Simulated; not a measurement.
**KSb5: a trial structure relaxed**

The task: take a trial cell of KSb5 to zero force and stress.

Method: DFT PBE, scalar-relativistic, plane waves, PAW.

## (1) The system as given

The structure is hexagonal, space group P6/mmm (No. 191). Conventional cell: a = 5.183 Å, b = 5.183 Å, c = 8.461 Å, α = 90.00°, β = 90.00°, γ = 120.00°. K (site symmetry 6/mmm) has 8 Sb at 2.59 to 2.60 Å as nearest neighbours. Around Sb (site symmetry mmm) lie 2 K at 2.59 Å and 4 Sb at 2.59 Å. Sb (site symmetry 6mm) has 1 K at 2.60 Å as nearest neighbours.

Coordinates:

```
CELL_PARAMETERS angstrom
5.18310 0.00000 0.00000
-2.59155 4.48870 0.00000
0.00000 0.00000 8.46080
ATOMIC_POSITIONS crystal
K 0.00000 0.00000 0.00000
Sb 0.50000 0.00000 0.00000
Sb 0.00000 0.50000 0.00000
Sb 0.50000 0.50000 0.00000
Sb 0.00000 0.00000 0.69259
Sb 0.00000 0.00000 0.30741
```

The cell is invented: random cell by space group and Wyckoff sites (P6/mmm, No. 191). Its size is a rough estimate.

## (2) Probe: one point on a coarse mesh

File input.yaml:

```yaml
crystal:
  lattice:
    - [5.18310442, 0.0, 0.0]
    - [-2.59155221, 4.4887001, 0.0]
    - [0.0, 0.0, 8.46080269]
  atoms:
    - { symbol: K, position: [0.0, 0.0, 0.0] }
    - { symbol: Sb, position: [0.5, 0.0, 0.0] }
    - { symbol: Sb, position: [0.0, 0.5, 0.0] }
    - { symbol: Sb, position: [0.5, 0.5, 0.0] }
    - { symbol: Sb, position: [0.0, 0.0, 0.69258863] }
    - { symbol: Sb, position: [0.0, 0.0, 0.30741137] }
basis:
  ecutwfc: 420
kpoints:
  mp_grid: { grid: [6, 6, 2] }
hamiltonian:
  xc: pbe
scf:
  occupations: { method: gaussian, width: 0.1 }
  lower_state_search: "off"
output:
  forces: true
  stress: true
  eigenvalues: true
```

The run is started by

```sh
dft run input.yaml --threads 1 --pin off --max-ram 2048MiB --backend cpu --events-out ev --progress --plain --runs-dir out
```

What it wrote, cut to the lines that bear on the results:

```text
[...]
SCF converged after 8 iterations
Free energy (F): -33945.977441 eV
[...]
E sigma→0 (E₀):  -33945.955206 eV
Entropy (-TS):   -0.044469 eV (-7.412 meV/atom)
Fermi energy:    7.720822 eV
[...]
--- Forces (eV/Å), atoms counted from 1 ---
  atom   1  K     -0.00000000    -0.00000000     0.00000000
  atom   2  Sb    -0.00000000     0.00000000     0.00000000
  atom   3  Sb     0.00000000     0.00000000     0.00000000
  atom   4  Sb     0.00000000     0.00000000    -0.00000000
  atom   5  Sb     0.00000000     0.00000000    -4.12264307
  atom   6  Sb    -0.00000000     0.00000000     4.12264307
[...]
--- Stress (GPa, compression-positive) ---
       38.258163      -0.000000      -0.000000
       -0.000000      38.258163      -0.000000
       -0.000000      -0.000000       6.141971
  P = ⅓ Tr σ = 27.5528 GPa (275.528 kbar)
--- Band table (eV; the first three rows and the last of 14) ---
[...]
```

Wall time 10 s (1 thread of Arm Neoverse V2, shared host); peak memory 0.45 GiB.

Read-out: pressure 27.6 GPa, largest force 4.12 eV/Å, gap on this mesh none (metal). A cheap, loose relaxation comes first.

## (3) Coarse relaxation

input.yaml: that of step 2 with these lines changed.

```diff
@@ -25 +25,6 @@
   eigenvalues: true
+relax:
+  adjacent_minimum: "off"
+  f_tol: 0.04
+  max_steps: 70
+  cell: { stress_tol: 0.4 }
```

The run is started by

```sh
dft run input.yaml --threads 1 --pin off --max-ram 2048MiB --backend cpu --events-out ev --progress --plain --runs-dir out
```

What it wrote:

```text
Warning: RAYON_NUM_THREADS=1 ignored (pool sized by the plan → 1); use --threads N
Engine: dft, aarch64-unknown-linux-gnu
Pseudopotentials: kind: paw
Pseudopotential: K, paw, valence charge 9, recommended cutoff 420 eV (normal), K.paw
Pseudopotential: Sb, paw, valence charge 15, recommended cutoff 420 eV (normal), Sb.paw
Functional definition: PBE
  parameter kappa = 0.804
  parameter beta = 0.06672455060314922
  exchange = pbe_x(kappa = kappa, mu = beta*pi^2/3)
  correlation = pbe_c(beta = beta)
Crystal: 6 atoms, lattice volume = 196.844 Å³
Basis set: ecut = 420 eV, 3863 PW (Γ), exchange–correlation on 72×72×120 points (8 copies of the dense FFT grid, shifted against one another)
Bands: 51, of which v1, the nominal top of the filled ones, is band 42 counted from 1 (41 counted from 0)
Symmetry: 24 space group operations
Space group: P6/mmm (ITA 191), of the structure as read, at distance tolerance 5.8e-5 Å
k-points: 14 of 72
Non-local potential: K, projectors of the file, l = 0: 3, l = 1: 2, l = 2: 2
Non-local potential: Sb, projectors of the file, l = 0: 2, l = 1: 2, l = 2: 2, l = 3: 2
PAW form: soft (Blöchl's): semilocal exchange-correlation on the pseudo side does not see the compensation charge
PAW one-centre angular grid: K, 110 points (default); XC on 64 Gauss nodes
PAW one-centre angular grid: Sb, 590 points (default); XC on 64 Gauss nodes
Initial density: superposition of atomic densities (neutral atoms: chi_scale 0, normalization atom), corrected by the library's trained network
Initial wavefunctions: pseudopotential atomic-orbital guess
Functional: x = pbe(κ = 0.804, μ = 0.2195149727645171), c = pbe(β = 0.06672455060314922)
SCF iter   1: F=—  HF=-33946.078058 eV  |F-HF|=—  |Δ(HF+E_count)|=         —  Δρ=7.54e-3  dr2=1.11e0  ethr=1.77e-3  ⟨swp⟩=11.8  Hψ=3381  notcnv=0  defer=1
preconditioner: auto → LDOS  [insulator: Δε(μ)=0.106 eV  Ē_g=9.899 eV  σ=0.100 eV  W_gap=0.55  n_scr=36 (ndim 8)  ℏωp=15.0 eV  f_vac=0.213  D(μ)=5.27/eV (n_scr^D=34)  ε∞_Penn≈3.3  β→1.0]
SCF iter   2: F=—  HF=-33945.985525 eV  |F-HF|=—  |Δ(HF+E_count)|=   9.25e-2  Δρ=3.90e-3  dr2=1.08e-1  ethr=1.32e-3  ⟨swp⟩=2.5  Hψ=957  notcnv=0  defer=41
SCF iter   3: F=—  HF=-33945.978778 eV  |F-HF|=—  |Δ(HF+E_count)|=   6.75e-3  Δρ=1.33e-3  dr2=9.48e-3  ethr=1.29e-4  ⟨swp⟩=2.0  Hψ=1111  notcnv=0  defer=41
SCF iter   4: F=—  HF=-33945.977043 eV  |F-HF|=—  |Δ(HF+E_count)|=   1.73e-3  Δρ=5.29e-4  dr2=7.49e-4  ethr=1.13e-5  ⟨swp⟩=2.0  Hψ=1038  notcnv=0  defer=41
SCF iter   5: F=—  HF=-33945.977311 eV  |F-HF|=—  |Δ(HF+E_count)|=   2.68e-4  Δρ=1.77e-4  dr2=1.04e-4  ethr=8.92e-7  ⟨swp⟩=2.0  Hψ=1040  notcnv=0  defer=41
SCF iter   6: F=—  HF=-33945.977374 eV  |F-HF|=—  |Δ(HF+E_count)|=   6.28e-5  Δρ=5.40e-5  dr2=1.47e-5  ethr=1.24e-7  ⟨swp⟩=3.0  Hψ=1407  notcnv=0  defer=41
SCF iter   7: F=—  HF=-33945.977440 eV  |F-HF|=—  |Δ(HF+E_count)|=   6.59e-5  Δρ=1.80e-5  dr2=8.20e-7  ethr=1.74e-8  ⟨swp⟩=3.0  Hψ=1305  notcnv=0  defer=41
SCF iter   8: F=-33945.977441 eV  HF=-33945.977441 eV  |F-HF|=2.33e-8  |Δ(HF+E_count)|=   7.35e-7  Δρ=4.21e-6  dr2=7.03e-8  ethr=1.19e-10  ⟨swp⟩=12.8  Hψ=3340  notcnv=0
SCF 1 converged in 8 iterations: F = -33945.977441 eV  dr2 = 7.03e-8
relax step   1: F+E_penalty+E_count = -33945.97744078 eV  Δ(F+E_penalty+E_count) = +0.000e0 eV  max|allowed force component| = 4.123e0 eV/Å  Δτ_max = 0.0000 Å  P = +27.553 GPa  Ω = 196.844 Å³  (8 SCF iters, dr2 threshold 1.00e-7 eV, accepted)
Crystal: 6 atoms, lattice volume = 217.373 Å³
Basis set: ecut = 420 eV, 4211 PW (Γ), exchange–correlation on 72×72×120 points (8 copies of the dense FFT grid, shifted against one another)
Initial density: handed on by an earlier stage of this run
Initial wavefunctions: those handed on with the density
iter 1 solved again at ethr=8.13e-4 eV; its pass at ethr=3.10e-3 eV (dr2=6.83e-1 eV) is discarded
SCF iter   1: F=—  HF=-33950.753662 eV  |F-HF|=—  |Δ(HF+E_count)|=         —  Δρ=7.27e-3  dr2=6.87e-1  ethr=8.13e-4  ⟨swp⟩=1.3  Hψ=4049  notcnv=0
preconditioner: auto → LDOS  [metal: Δε(μ)=0.026 eV  Ē_g=9.396 eV  σ=0.100 eV  W_gap=0.15  n_scr=42 (ndim 8)  ℏωp=14.2 eV  f_vac=0.228  D(μ)=4.77/eV (n_scr^D=34)  β→1.0]
SCF iter   2: F=—  HF=-33950.768926 eV  |F-HF|=—  |Δ(HF+E_count)|=   1.53e-2  Δρ=8.45e-3  dr2=1.02e0  ethr=8.13e-4  ⟨swp⟩=3.2  Hψ=1131  notcnv=0
SCF iter   3: F=—  HF=-33950.657370 eV  |F-HF|=—  |Δ(HF+E_count)|=   1.12e-1  Δρ=1.21e-3  dr2=4.35e-3  ethr=8.13e-4  ⟨swp⟩=2.5  Hψ=940  notcnv=0  defer=46
SCF iter   4: F=—  HF=-33950.657460 eV  |F-HF|=—  |Δ(HF+E_count)|=   9.00e-5  Δρ=5.82e-4  dr2=3.06e-3  ethr=5.18e-6  ⟨swp⟩=2.0  Hψ=888  notcnv=0  defer=46
SCF iter   5: F=—  HF=-33950.657315 eV  |F-HF|=—  |Δ(HF+E_count)|=   1.45e-4  Δρ=1.51e-4  dr2=8.03e-5  ethr=3.64e-6  ⟨swp⟩=2.6  Hψ=1011  notcnv=0  defer=46
SCF iter   6: F=—  HF=-33950.657382 eV  |F-HF|=—  |Δ(HF+E_count)|=   6.70e-5  Δρ=8.19e-5  dr2=5.51e-5  ethr=9.56e-8  ⟨swp⟩=2.0  Hψ=1249  notcnv=0  defer=46
SCF iter   7: F=—  HF=-33950.657377 eV  |F-HF|=—  |Δ(HF+E_count)|=   4.71e-6  Δρ=3.31e-5  dr2=1.73e-5  ethr=6.56e-8  ⟨swp⟩=1.5  Hψ=751  notcnv=0  defer=46
SCF iter   8: F=—  HF=-33950.657377 eV  |F-HF|=—  |Δ(HF+E_count)|=   8.50e-7  Δρ=1.48e-5  dr2=3.58e-6  ethr=2.06e-8  ⟨swp⟩=1.0  Hψ=667  notcnv=0  defer=46
SCF iter   9: F=-33950.657376 eV  HF=-33950.657376 eV  |F-HF|=5.97e-8  |Δ(HF+E_count)|=   2.63e-7  Δρ=2.87e-6  dr2=7.74e-8  ethr=7.14e-10  ⟨swp⟩=11.5  Hψ=3017  notcnv=0
SCF 2 converged in 9 iterations: F = -33950.657376 eV  dr2 = 7.74e-8
relax step   2: F+E_penalty+E_count = -33950.65737626 eV  Δ(F+E_penalty+E_count) = -4.680e0 eV  max|allowed force component| = 3.635e0 eV/Å  Δτ_max = 0.1333 Å  P = +15.648 GPa  Ω = 217.373 Å³  energy of the carried Pulay correction = -4.161e-3 eV  (9 SCF iters, dr2 threshold 6.00e-7 eV, accepted)
Crystal: 6 atoms, lattice volume = 235.615 Å³
Basis set: ecut = 420 eV, 4625 PW (Γ), exchange–correlation on 72×72×120 points (8 copies of the dense FFT grid, shifted against one another)
iter 1 solved again at ethr=1.74e-4 eV; its pass at ethr=3.10e-3 eV (dr2=1.46e-1 eV) is discarded
SCF iter   1: F=—  HF=-33953.991130 eV  |F-HF|=—  |Δ(HF+E_count)|=         —  Δρ=5.79e-3  dr2=1.48e-1  ethr=1.74e-4  ⟨swp⟩=1.2  Hψ=4109  notcnv=0
preconditioner: auto → LDOS  [metal: Δε(μ)=0.034 eV  Ē_g=9.315 eV  σ=0.100 eV  W_gap=0.19  n_scr=42 (ndim 8)  ℏωp=13.7 eV  f_vac=0.237  D(μ)=7.39/eV (n_scr^D=54)  β→1.0]
SCF iter   2: F=—  HF=-33953.970180 eV  |F-HF|=—  |Δ(HF+E_count)|=   2.10e-2  Δρ=2.35e-3  dr2=1.93e-2  ethr=1.74e-4  ⟨swp⟩=3.0  Hψ=1227  notcnv=0
SCF iter   3: F=—  HF=-33953.970770 eV  |F-HF|=—  |Δ(HF+E_count)|=   5.90e-4  Δρ=1.55e-3  dr2=1.14e-2  ethr=2.30e-5  ⟨swp⟩=2.2  Hψ=1163  notcnv=0
SCF iter   4: F=—  HF=-33953.967929 eV  |F-HF|=—  |Δ(HF+E_count)|=   2.84e-3  Δρ=4.20e-4  dr2=9.08e-4  ethr=1.35e-5  ⟨swp⟩=2.0  Hψ=1074  notcnv=0
SCF iter   5: F=—  HF=-33953.967828 eV  |F-HF|=—  |Δ(HF+E_count)|=   1.01e-4  Δρ=1.54e-4  dr2=1.30e-4  ethr=1.08e-6  ⟨swp⟩=2.0  Hψ=934  notcnv=0
SCF iter   6: F=—  HF=-33953.967883 eV  |F-HF|=—  |Δ(HF+E_count)|=   5.44e-5  Δρ=5.08e-5  dr2=1.21e-5  ethr=1.55e-7  ⟨swp⟩=2.0  Hψ=1074  notcnv=0
SCF iter   7: F=—  HF=-33953.967881 eV  |F-HF|=—  |Δ(HF+E_count)|=   2.09e-6  Δρ=1.49e-5  dr2=1.21e-6  ethr=1.43e-8  ⟨swp⟩=2.0  Hψ=1076  notcnv=0
SCF iter   8: F=-33953.967880 eV  HF=-33953.967880 eV  |F-HF|=1.33e-8  |Δ(HF+E_count)|=   1.40e-7  Δρ=3.64e-6  dr2=2.60e-8  ethr=7.14e-10  ⟨swp⟩=8.1  Hψ=2818  notcnv=0
the search or the solves at the SCF's close seem to have found levels that the self-consistency loop had missed (the run counts 1). By its estimate they hold under 1e-12 electrons; where the run keeps them, the occupations were computed again with them
SCF 3 converged in 8 iterations: F = -33953.967880 eV  dr2 = 2.60e-8
relax step   3: F+E_penalty+E_count = -33953.96788047 eV  Δ(F+E_penalty+E_count) = -3.311e0 eV  max|allowed force component| = 1.745e0 eV/Å  Δτ_max = 0.1954 Å  P = +9.759 GPa  Ω = 235.615 Å³  energy of the carried Pulay correction = -7.529e-3 eV  (8 SCF iters, dr2 threshold 6.00e-7 eV, accepted)
[... from here on, the SCF cycles and remarks between the steps are left out ...]
relax step   4: F+E_penalty+E_count = -33955.14063633 eV  Δ(F+E_penalty+E_count) = -1.173e0 eV  max|allowed force component| = 4.119e0 eV/Å  Δτ_max = 0.1538 Å  P = +7.108 GPa  Ω = 260.109 Å³  energy of the carried Pulay correction = -1.163e-2 eV  (7 SCF iters, dr2 threshold 6.00e-7 eV, accepted)
relax step   5: F+E_penalty+E_count = -33956.06727849 eV  Δ(F+E_penalty+E_count) = -9.266e-1 eV  max|allowed force component| = 4.424e-1 eV/Å  Δτ_max = 0.0453 Å  P = +1.003 GPa  Ω = 292.925 Å³  energy of the carried Pulay correction = -1.650e-2 eV  (7 SCF iters, dr2 threshold 6.00e-7 eV, accepted)
relax step   6: F+E_penalty+E_count = -33956.11353636 eV  Δ(F+E_penalty+E_count) = -4.626e-2 eV  max|allowed force component| = 8.619e-3 eV/Å  Δτ_max = 0.0356 Å  P = -0.188 GPa  Ω = 306.288 Å³  energy of the carried Pulay correction = -1.831e-2 eV  (6 SCF iters, dr2 threshold 6.00e-7 eV, accepted)
relax step   7: F+E_penalty+E_count = -33956.47199900 eV  Δ(F+E_penalty+E_count) = -3.585e-1 eV  max|allowed force component| = 7.673e-3 eV/Å  Δτ_max = 0.0000 Å  P = +1.827 GPa  Ω = 306.288 Å³  stress off target by 2.29e0 GPa  SCF on the basis re-selected at this cell (its energy is not comparable with the rows above)  (8 SCF iters)
relax step   8: F+E_penalty+E_count = -33956.62874995 eV  Δ(F+E_penalty+E_count) = -1.568e-1 eV  max|allowed force component| = 2.116e-1 eV/Å  Δτ_max = 0.0100 Å  P = +0.719 GPa  Ω = 325.018 Å³  energy of the carried Pulay correction = -2.098e-3 eV  (6 SCF iters, dr2 threshold 6.00e-7 eV, accepted)
relax step   9: F+E_penalty+E_count = -33956.68607511 eV  Δ(F+E_penalty+E_count) = -5.733e-2 eV  max|allowed force component| = 4.223e-2 eV/Å  Δτ_max = 0.0549 Å  P = -0.017 GPa  Ω = 352.630 Å³  energy of the carried Pulay correction = -6.178e-3 eV  (7 SCF iters, dr2 threshold 6.00e-7 eV, accepted)
relax step  10: F+E_penalty+E_count = -33956.68649794 eV  Δ(F+E_penalty+E_count) = -4.228e-4 eV  max|allowed force component| = 1.384e-2 eV/Å  Δτ_max = 0.0008 Å  P = -0.005 GPa  Ω = 352.520 Å³  energy of the carried Pulay correction = -6.158e-3 eV  (4 SCF iters, dr2 threshold 1.11e-7 eV, accepted)
Basis set: ecut = 420 eV, 6873 PW (Γ), exchange–correlation on 90×90×144 points (8 copies of the dense FFT grid, shifted against one another)
iter 1 solved again at ethr=2.23e-7 eV; its pass at ethr=3.10e-3 eV (dr2=1.88e-4 eV) is discarded
SCF iter   1: F=—  HF=-33956.689979 eV  |F-HF|=—  |Δ(HF+E_count)|=         —  Δρ=5.94e-5  dr2=1.46e-6  ethr=2.23e-7  ⟨swp⟩=3.7  Hψ=5055  notcnv=0
preconditioner: auto → LDOS  [metal: Δε(μ)=0.035 eV  Ē_g=6.670 eV  σ=0.100 eV  W_gap=0.19  n_scr=54 (ndim 8)  ℏωp=10.1 eV  f_vac=0.318  D(μ)=5.40/eV (n_scr^D=22)  β→1.0]
SCF iter   2: F=—  HF=-33956.690009 eV  |F-HF|=—  |Δ(HF+E_count)|=   3.02e-5  Δρ=9.02e-6  dr2=2.40e-7  ethr=1.74e-9  ⟨swp⟩=2.1  Hψ=1307  notcnv=0
SCF iter   3: F=—  HF=-33956.690009 eV  |F-HF|=—  |Δ(HF+E_count)|=   3.30e-8  Δρ=4.23e-6  dr2=9.63e-8  ethr=2.85e-10  ⟨swp⟩=2.1  Hψ=1291  notcnv=0
SCF iter   4: F=-33956.690009 eV  HF=-33956.690009 eV  |F-HF|=3.44e-9  |Δ(HF+E_count)|=   2.68e-8  Δρ=1.19e-6  dr2=3.34e-9  ethr=4.57e-12  ⟨swp⟩=7.9  Hψ=3377  notcnv=0
SCF 11 converged in 4 iterations: F = -33956.690009 eV  dr2 = 3.34e-9
relax step  11: F+E_penalty+E_count = -33956.69000885 eV  Δ(F+E_penalty+E_count) = -3.511e-3 eV  max|allowed force component| = 1.280e-2 eV/Å  Δτ_max = 0.0000 Å  P = -0.018 GPa  Ω = 352.520 Å³  stress off target by 4.73e-2 GPa  SCF on the basis re-selected at this cell (its energy is not comparable with the rows above)  (4 SCF iters)
basis re-selected at this cell: Δ(F+E_penalty+E_count) = -3.511e-3 eV, ΔP = -0.013 GPa vs the last step (what re-selecting the basis moved, of the pressure what is left beyond the Pulay correction that the steps carried, after the strain that the cell walked since its last selection, with what the two solves' SCF thresholds leave and, on support functions, any second-order correction that the steps lacked; it is no measure of the basis error at this ecutwfc). The dense FFT grid was sized anew with the basis: this SCF ran on 45×45×72 points, the steps before it on 45×45×64, so part of this shift can come from that change (see relax.cell in the input reference). This SCF's stress stands 4.73e-2 GPa from its target on what of the cell is left free (relax.cell.stress_tol is 4.00e-1 GPa) and its largest allowed force component is 1.28e-2 eV/Å (relax.f_tol is 4.00e-2 eV/Å): within both
SCF converged after 4 iterations
Free energy (F): -33956.690009 eV
Harris-Foulkes:  -33956.690009 eV  (|F-HF|=3.44e-9)
Internal energy: -33956.663027 eV  (E = F + TS)
E sigma→0 (E₀):  -33956.676518 eV
Entropy (-TS):   -0.026982 eV (-4.497 meV/atom)
Fermi energy:    2.279054 eV
--- Per-component energies (eV) ---
  E_band       = -1493.774220
  E_kinetic    = 1282.946154
  E_local      = -14051.092828  (includes V_loc(G=0)·N_el)
  E_nonlocal   = 1821.654126
  E_hartree    = 6293.743068
  E_xc         = -821.356360
  E_vxc        = -637.548499  (∫ρ·V_xc dr)
  E_paw        = -23656.318073  (= ΣΔE_a)
  E_vpaw       = -2497.224629  (= ΣTr[D̂ρ^β])
  E_aug_tail   = -0.000011  (compensation charges beyond the density's cutoff)
  E_ewald      = -4826.239102
  E_smearing   = -0.026982  (= −TS)
  E_closure    = 0.000000  (closes the sum)
  Σ components = -33956.690009   (vs F -33956.690009, Δ=0.00e0)
--- Forces (eV/Å), atoms counted from 1 ---
  atom   1  K      0.00000000    -0.00000000     0.00000000
  atom   2  Sb     0.00000000     0.00000000     0.00000000
  atom   3  Sb     0.00000000     0.00000000     0.00000000
  atom   4  Sb    -0.00000000    -0.00000000     0.00000000
  atom   5  Sb    -0.00000000     0.00000000     0.01280264
  atom   6  Sb     0.00000000    -0.00000000    -0.01280264
  max |Σ_I F_I| component: 1.73e-18 eV/Å
--- Stress (GPa, compression-positive) ---
       -0.047307       0.000000       0.000000
        0.000000      -0.047307      -0.000000
        0.000000      -0.000000       0.041839
  P = ⅓ Tr σ = -0.0176 GPa (-0.176 kbar)
--- Band table (eV; the first three rows and the last of 14) ---
  k-point 0: bands = ["-27.6670", "-26.6919", "-26.4976", "-26.4849", "-26.4849", "-26.4736", "-26.4736", "-26.4560", "-26.4556", "-26.4556", "-26.4515", "-26.4515", "-26.4236", "-26.4236", "-26.3878", "-26.3852", "-26.3852", "-26.3802", "-26.3802", "-26.3734", "-26.3682", "-26.3682", "-26.3187", "-26.2881", "-26.2881", "-26.1493", "-11.3158", "-11.3158", "-11.2307", "-7.9966", "-7.7566", "-5.0807", "-5.0807", "-4.6395", "-1.8289", "0.1801", "0.1801", "0.2268", "0.3596", "1.1322", "1.1322", "2.9286", "2.9286", "3.1725", "3.1725", "5.5099", "5.5950", "6.3346", "6.6009", "7.1191", "7.1242"]
  k-point 1: bands = ["-27.6669", "-26.6921", "-26.4976", "-26.4849", "-26.4849", "-26.4736", "-26.4736", "-26.4560", "-26.4556", "-26.4556", "-26.4515", "-26.4515", "-26.4236", "-26.4236", "-26.3879", "-26.3851", "-26.3851", "-26.3802", "-26.3802", "-26.3734", "-26.3682", "-26.3682", "-26.3188", "-26.2881", "-26.2881", "-26.1491", "-11.3158", "-11.3158", "-11.2313", "-7.9736", "-7.7753", "-5.0807", "-5.0807", "-4.6563", "-1.8288", "-0.1931", "0.2107", "0.2107", "1.0370", "1.0416", "1.0416", "2.9245", "2.9245", "3.3593", "3.3593", "4.9912", "5.5951", "5.9687", "6.5460", "6.5460", "6.5659"]
  k-point 2: bands = ["-27.6659", "-26.6919", "-26.4927", "-26.4849", "-26.4849", "-26.4736", "-26.4736", "-26.4542", "-26.4539", "-26.4515", "-26.4515", "-26.4491", "-26.4251", "-26.4231", "-26.3880", "-26.3858", "-26.3857", "-26.3848", "-26.3809", "-26.3743", "-26.3704", "-26.3682", "-26.3247", "-26.2881", "-26.2881", "-26.1493", "-11.3286", "-11.3182", "-11.2303", "-7.8853", "-7.7338", "-5.4349", "-5.0818", "-4.6348", "-1.3491", "-0.0253", "0.3835", "0.4053", "0.4245", "1.0549", "1.1280", "2.5297", "2.7143", "3.3159", "3.3794", "4.7950", "5.7525", "6.0634", "6.1623", "6.9045", "6.9874"]
  k-point 13: bands = ["-27.6621", "-26.6921", "-26.4849", "-26.4849", "-26.4736", "-26.4736", "-26.4587", "-26.4587", "-26.4515", "-26.4515", "-26.4388", "-26.4388", "-26.4211", "-26.4205", "-26.4145", "-26.3883", "-26.3841", "-26.3841", "-26.3804", "-26.3804", "-26.3665", "-26.3658", "-26.3658", "-26.2881", "-26.2881", "-26.1491", "-11.3486", "-11.3486", "-11.2296", "-7.7658", "-6.8092", "-6.8092", "-5.3319", "-4.6253", "0.3199", "0.5808", "0.5808", "0.6279", "0.6279", "0.8521", "1.5608", "1.5608", "2.9107", "3.0694", "3.0694", "3.5431", "3.5431", "4.6429", "5.6202", "7.3354", "7.3354"]
--- Relaxed structure (9 steps of the walk, 9 accepted, 2 SCFs on fresh bases) ---
  F+E_penalty+E_count = -33956.69000885 eV   max|allowed force component| = 1.280e-2 eV/Å   (the final SCF, on the basis selected at the relaxed cell)
  cell:  # Å, volume = 352.5195 Å³
    - [6.475402120369401, -6.86409148946424e-33, -3.804710117780874e-17]
    - [-3.2377010601847007, 5.607862735959522, 1.902355058890437e-17]
    - [-6.21073761672181e-17, -7.4698763547502555e-34, 9.707761176243128]
  atoms:
    - { symbol: K, position: [-2.9037903886921966e-34, 1.6089819172616043e-35, -5.446125387735988e-19] }
    - { symbol: Sb, position: [0.5, 9.162258139961842e-36, -5.446125387735988e-19] }
    - { symbol: Sb, position: [4.174113100920519e-36, 0.5, -5.446125387735989e-19] }
    - { symbol: Sb, position: [0.5, 0.5, -5.446125387735988e-19] }
    - { symbol: Sb, position: [1.92266686607771e-18, -9.855014243227313e-35, 0.6289349591904225] }
    - { symbol: Sb, position: [-1.92266686607771e-18, -8.067256557381085e-35, 0.3710650408095774] }
```

Run time: 2.4 min. Hardware: 1 thread of Arm Neoverse V2, shared host; peak memory 0.61 GiB.

Relaxation path:

| step | E - E(step 1) (eV/cell) | largest force component (eV/Å) | pressure (GPa) | volume (Å³) |
| --- | --- | --- | --- | --- |
| 1 | 0.0000 | 4.1226 | 27.55 | 196.84 |
| 2 | -4.6799 | 3.6352 | 15.65 | 217.37 |
| 3 | -7.9904 | 1.7448 | 9.76 | 235.62 |
| 4 | -9.1632 | 4.1188 | 7.11 | 260.11 |
| 5 | -10.0898 | 0.4424 | 1.00 | 292.92 |
| 6 | -10.1361 | 0.0086 | -0.19 | 306.29 |
| 7 | -10.4946 | 0.0077 | 1.83 | 306.29 |
| 8 | -10.6513 | 0.2116 | 0.72 | 325.02 |
| 9 | -10.7086 | 0.0422 | -0.02 | 352.63 |
| 10 | -10.7091 | 0.0138 | 0.00 | 352.52 |
| 11 | -10.7126 | 0.0128 | -0.02 | 352.52 |

Step 1 is the start. Steps 7, 11 each repeat the geometry before them on a plane-wave basis chosen anew, so the energy can jump there without any move.

|  | before | after | change |
| --- | --- | --- | --- |
| a (Å) | 5.183 | 6.475 | +24.9 % |
| b (Å) | 5.183 | 6.475 | +24.9 % |
| c (Å) | 8.461 | 9.708 | +14.7 % |
| volume (Å³/atom) | 32.81 | 58.75 | +79.1 % |
| shortest distance (Å) | 2.592 | 2.503 | -3.4 % |
| space group (0.01 Å) | P6/mmm | P6/mmm | same |

The run keeps the 24 symmetry operations of the start, so it could not have lowered the symmetry.

(Continued in part 2 of 2.)
